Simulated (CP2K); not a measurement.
**C2H7ClPSi+ (SMILES [PH3+][SiH2]/C=C/Cl), step by step**

We compute a structure relaxation (GFN2-xTB), then a short trajectory (GFN2-xTB) of C2H7ClPSi+. 

The results are computed with CP2K 2026.2.

3 further runs of the same task are left out: 2 that didn't finish, 1 set aside as unsound or not needed.

## 1. The molecule

The species is C2H7ClPSi+ (12 atoms), meant as a singlet with charge +1. SMILES: `[PH3+][SiH2]/C=C/Cl`. The coordinates come from a GFN2-xTB relaxation. This is one conformer, not always the lowest. The run starts from this shape.

Bond lengths: P1–Si2 2.396 Å, Si2–C3 1.866 Å, C3–C4 1.339 Å, C4–Cl5 1.697 Å, P1–H6 1.379 Å, P1–H7 1.377 Å, P1–H8 1.377 Å, Si2–H9 1.460 Å, Si2–H10 1.462 Å, C3–H11 1.083 Å, C4–H12 1.083 Å. Some angles: P1–Si2–C3 103.1°, Si2–C3–C4 124.4°, C3–C4–Cl5 123.5°, P1–Si2–H9 98.9°, P1–Si2–H10 98.1°, C3–Si2–H9 114.9°, C3–Si2–H10 119.2°, Si2–P1–H6 119.7°, Si2–P1–H7 118.3°, Si2–P1–H8 117.4°.

## 2. A structure relaxation at GFN2-xTB (run 1)

Input file molecule.xyz:

```xyz
12

P     -1.264290     1.116760     0.879300
Si     0.868650     0.028830     0.960570
C      0.780940    -1.181420    -0.457610
C      0.650670    -0.831390    -1.743940
Cl     0.606460    -1.950950    -3.018230
H     -1.567310     2.096850     1.801200
H     -1.614680     1.782880    -0.274260
H     -2.384280     0.328190     1.022040
H      0.766690    -0.571160     2.287510
H      1.711650     1.216990     0.834800
H      0.883060    -2.235570    -0.230190
H      0.562430     0.200000    -2.061180
```

Input file run.inp:

```
&GLOBAL
    PROJECT_NAME run
    RUN_TYPE GEO_OPT
    PRINT_LEVEL LOW
&END GLOBAL

&FORCE_EVAL
    METHOD QS
    &DFT
        CHARGE 1
        &QS
            METHOD XTB
            EPS_DEFAULT 1.0E-10
            &XTB
                GFN_TYPE TBLITE
                &TBLITE
                    METHOD GFN2
                &END TBLITE
                CHECK_ATOMIC_CHARGES F
            &END XTB
        &END QS
        &POISSON
            PERIODIC NONE
            POISSON_SOLVER ANALYTIC
        &END POISSON
        &SCF
            SCF_GUESS ATOMIC
            EPS_SCF 1.0E-07
            MAX_SCF 150
            ADDED_MOS 8
            &DIAGONALIZATION
                ALGORITHM STANDARD
            &END DIAGONALIZATION
            &MIXING
                METHOD DIRECT_P_MIXING
                ALPHA 0.4
            &END MIXING
        &END SCF
        &PRINT
            &MOMENTS
                PERIODIC F
                REFERENCE COM
                MAX_MOMENT 1
            &END MOMENTS
            &MULLIKEN OFF
            &END MULLIKEN
            &HIRSHFELD OFF
            &END HIRSHFELD
        &END PRINT
    &END DFT
    &SUBSYS
        &CELL
            ABC 20.1 20.3 21.3
            PERIODIC NONE
        &END CELL
        &TOPOLOGY
            COORD_FILE_NAME molecule.xyz
            COORD_FILE_FORMAT XYZ
            &CENTER_COORDINATES
            &END CENTER_COORDINATES
        &END TOPOLOGY
    &END SUBSYS
&END FORCE_EVAL

&MOTION
    &GEO_OPT
        OPTIMIZER BFGS
        MAX_ITER 100
        MAX_FORCE 4.5E-04
        RMS_FORCE 3.0E-04
    &END GEO_OPT
    &PRINT
        &TRAJECTORY
            &EACH
                GEO_OPT 1
            &END EACH
        &END TRAJECTORY
        &FORCES ON
            &EACH
                GEO_OPT 1
            &END EACH
        &END FORCES
        &RESTART OFF
        &END RESTART
        &RESTART_HISTORY OFF
        &END RESTART_HISTORY
    &END PRINT
&END MOTION
```

Run with:

```
$ OMP_NUM_THREADS=1 cp2k.psmp run.inp > run.out
```

Standard output:

```text
CP2K| version string:                                       CP2K version 2026.2
[...]
 GLOBAL| Method name                                                        CP2K
[...]
 GLOBAL| Run type                                                        GEO_OPT
[...]
                             - Atoms:                                         12
[...]
                             - Spherical basis functions:                     42
[...]
 Number of electrons:                                                         30
[...]
  *** SCF run converged in    27 steps ***
[...]
 ENERGY| Total FORCE_EVAL ( QS ) energy [hartree]            -16.182448971395562
[...]
 OPT| Step number                                                              0
[...]
 OPT| Total energy [hartree]                                      -16.1824489714
[...]
 OPT| Step number                                                              1
[...]
 OPT| Total energy [hartree]                                      -16.1824499454
[...]
 ***                    GEOMETRY OPTIMIZATION COMPLETED                      ***
[...]
  *** SCF run converged in     1 steps ***
[...]
  Fermi energy:                                                -0.46185157975886
[...]
 TB_DIPOLE| Moment [Debye]         -1.57589624       4.66495327       6.52012265
 TB_DIPOLE| Derivative [a.u.]       0.00000000       0.00000000       0.00000000
 ENERGY| Total FORCE_EVAL ( QS ) energy [hartree]            -16.182449945411641
[...]
```

It took 0.28 s on 1 thread of Arm Neoverse V2, shared host.

## 3. A short trajectory at GFN2-xTB (NVT dynamics, thermostat NOSE) (run 2)

Input file molecule.xyz:

```xyz
12

P      9.122694    11.335797    11.894813
Si    11.254936    10.248158    11.975507
C     11.167257     9.038016    10.557668
C     11.036724     9.388036     9.271427
Cl    10.992807     8.268335     7.997106
H      8.818496    12.315994    12.816055
H      8.771680    12.002387    10.741485
H      8.002074    10.547644    12.037554
H     11.153004     9.648258    13.303124
H     12.098018    11.436543    11.850314
H     11.269089     7.983739    10.785333
H     10.948991    10.419422     8.953942
```

Input file calc.inp:

```
&GLOBAL
 PROJECT calc
 RUN_TYPE MD
 PRINT_LEVEL LOW
 SEED 3768
&END

&FORCE_EVAL
 METHOD QS
 &DFT
  CHARGE 1
  &QS
   METHOD XTB
   EPS_DEFAULT 1.0E-10
   &XTB
    GFN_TYPE TBLITE
    &TBLITE
     METHOD GFN2
    &END
    CHECK_ATOMIC_CHARGES F
   &END
  &END
  &POISSON
   PERIODIC NONE
   POISSON_SOLVER ANALYTIC
  &END
  &SCF
   SCF_GUESS ATOMIC
   EPS_SCF 1.0E-07
   MAX_SCF 150
   ADDED_MOS 8
   &DIAGONALIZATION
    ALGORITHM STANDARD
   &END
   &MIXING
    METHOD DIRECT_P_MIXING
    ALPHA 0.4
   &END
  &END
  &PRINT
   &MOMENTS
    PERIODIC F
    REFERENCE COM
    MAX_MOMENT 1
   &END
   &MULLIKEN OFF
   &END
   &HIRSHFELD OFF
   &END
  &END
 &END
 &SUBSYS
  &CELL
   ABC 20.1 20.3 21.3
   PERIODIC NONE
  &END
  &TOPOLOGY
   COORD_FILE_NAME molecule.xyz
   COORD_FILE_FORMAT XYZ
   &CENTER_COORDINATES
   &END
  &END
 &END
&END

&MOTION
 &MD
  ENSEMBLE NVT
  STEPS 80
  TIMESTEP 0.25
  TEMPERATURE 500
  &THERMOSTAT
   TYPE NOSE
   REGION GLOBAL
   &NOSE
    LENGTH 3
    TIMECON [fs] 50
   &END
  &END
 &END
 &PRINT
  &TRAJECTORY
   &EACH
    MD 1
   &END
  &END
  &FORCES ON
   &EACH
    MD 1
   &END
  &END
  &RESTART OFF
  &END
  &RESTART_HISTORY OFF
  &END
 &END
&END
```

Run with:

```
$ OMP_NUM_THREADS=1 cp2k.psmp calc.inp > calc.out
```

Standard output:

```text
CP2K| version string:                                       CP2K version 2026.2
[...]
 GLOBAL| Method name                                                        CP2K
[...]
 GLOBAL| Run type                                                             MD
[...]
                             - Atoms:                                         12
[...]
                             - Spherical basis functions:                     42
[...]
 Number of electrons:                                                         30
[...]
  *** SCF run converged in    27 steps ***
[...]
 ENERGY| Total FORCE_EVAL ( QS ) energy [hartree]            -16.182449945328546
[...]
 MD| Step number                                                               1
[...]
  *** SCF run converged in    16 steps ***
[...]
  Fermi energy:                                                -0.46735901919505
[...]
 TB_DIPOLE| Moment [Debye]         -1.66161915       4.69806854       6.37468727
 TB_DIPOLE| Derivative [a.u.]       0.00047357       0.00016139      -0.00003756
 ENERGY| Total FORCE_EVAL ( QS ) energy [hartree]            -16.175646489519302
[...]
 MD| Temperature [K]                             426.174180           374.978973
[...]
```

Wall time 3.3 s (1 thread of Arm Neoverse V2, shared host).

Steps, from the record of the run:

| step | potential energy change (eV) | largest force (eV/Å) | temperature (K) |
| --- | --- | --- | --- |
| 0 | 0.0000 | 0.0077 | 500 |
| 4 | 0.0195 | 0.6984 | 489 |
| 8 | 0.0676 | 1.1816 | 455 |
| 12 | 0.1225 | 1.3930 | 416 |
| 16 | 0.1679 | 1.3309 | 384 |
| 20 | 0.2024 | 1.2285 | 360 |
| 24 | 0.2366 | 1.3010 | 336 |
| 28 | 0.2807 | 1.6199 | 304 |
| 32 | 0.3261 | 2.1174 | 272 |
| 36 | 0.3470 | 2.2688 | 258 |
| 40 | 0.3323 | 1.9529 | 272 |
| 44 | 0.3005 | 1.5223 | 299 |
| 48 | 0.2725 | 1.4349 | 324 |
| 52 | 0.2499 | 1.6210 | 345 |
| 56 | 0.2247 | 1.7677 | 368 |
| 60 | 0.1931 | 1.7404 | 396 |
| 64 | 0.1603 | 1.5091 | 426 |
| 68 | 0.1383 | 1.1196 | 448 |
| 72 | 0.1384 | 0.8158 | 453 |
| 76 | 0.1591 | 0.9108 | 442 |
| 80 | 0.1851 | 1.0010 | 426 |

## 4. Results

```
                                           quantity         value
           run 1, GFN2-xTB: total energy at the end  -16.18245 Eh
run 2, GFN2-xTB: potential energy of the last frame  -16.17565 Eh
```

In words: The optimisation (run 1, GFN2-xTB) took 1 steps and changed the energy by -0.000 eV. The run spans only 20 fs, so it is not equilibrated: the temperature averages 384 K over its second half, against 500 K at the start.
